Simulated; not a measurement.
Predict the output of the script below (the Python package of the program (0.2.0)).

`ch5bf2si_torsion.py`:
```python
"""Energy of CH5BF2Si as one group turns about a bond."""

import dft
from ase import Atoms


def main() -> None:
    atoms = Atoms(["C", "B", "F", "Si", "F", "H", "H", "H", "H", "H"], positions=[
        (-0.5988, -1.4333, 0.1726),
        (0.5866, -0.4036, 0.0552),
        (1.9052, -0.9167, 0.0982),
        (0.3718, 1.5177, -0.15),
        (-0.5702, 1.7863, -1.5798),
        (-0.2858, -2.4155, 0.271),
        (-1.2374, -1.1159, 1.0464),
        (-1.2247, -1.2933, -0.7654),
        (-0.4601, 2.0247, 1.0493),
        (1.5964, 2.1984, -0.1946),
    ])

    # relax first, so that the scan starts from a minimum
    first = (
        dft.Crystal.molecule_from_ase(atoms).calculation()
        .basis(gaussian="def2-SVP")
        .functional("pbe")
        .relax(force_tolerance=0.02, max_steps=80)
    )
    atoms.positions = first.run().report["positions_ang"]

    start = atoms.get_dihedral(0, 1, 3, 4)
    energies = {}
    for turn in range(0, 360, 30):
        turned = atoms.copy()
        turned.set_dihedral(0, 1, 3, 4, start + turn, indices=[3, 4, 8, 9])
        job = dft.Crystal.molecule_from_ase(turned).calculation().basis(gaussian="def2-SVP").functional("pbe")
        energies[round((start + turn) % 360)] = job.run().report["free_energy_ev"]
    floor = min(energies.values())
    print("dihedral C0-B1-Si3-F4 (deg)   E - E(min) (eV)")
    for angle, e in sorted(energies.items()):
        print(f"{angle:8d} {(e - floor):14.3f}  " + "#" * int(30 * (e - floor) / max(max(energies.values()) - floor, 1e-9)))


if __name__ == "__main__":
    main()
```

Running `python ch5bf2si_torsion.py` prints:
```text
dihedral C0-B1-Si3-F4 (deg)   E - E(min) (eV)
      22          0.017  #####
      52          0.053  ##################
      82          0.081  ############################
     112          0.081  ############################
     142          0.052  ##################
     172          0.033  ###########
     202          0.048  #################
     232          0.078  ###########################
     262          0.085  ##############################
     292          0.059  ####################
     322          0.019  ######
     352          0.000
```

The lowest point is at 352° and the highest at 262°, 0.085 eV (8.2 kJ/mol) above it, with the rest of the molecule held.

The scan is rigid and the energies are electronic, in a modest basis. With rigid groups the curve can differ much from the relaxed path, the start wasn't checked as a minimum of this torsion, and equivalent turns needn't return to the same energy. Finished in 84 s on 1 thread of Arm Neoverse V1 (shared host), peak memory 0.22 GiB.

(Lines on the test bed's own set-up are left out of the output.)
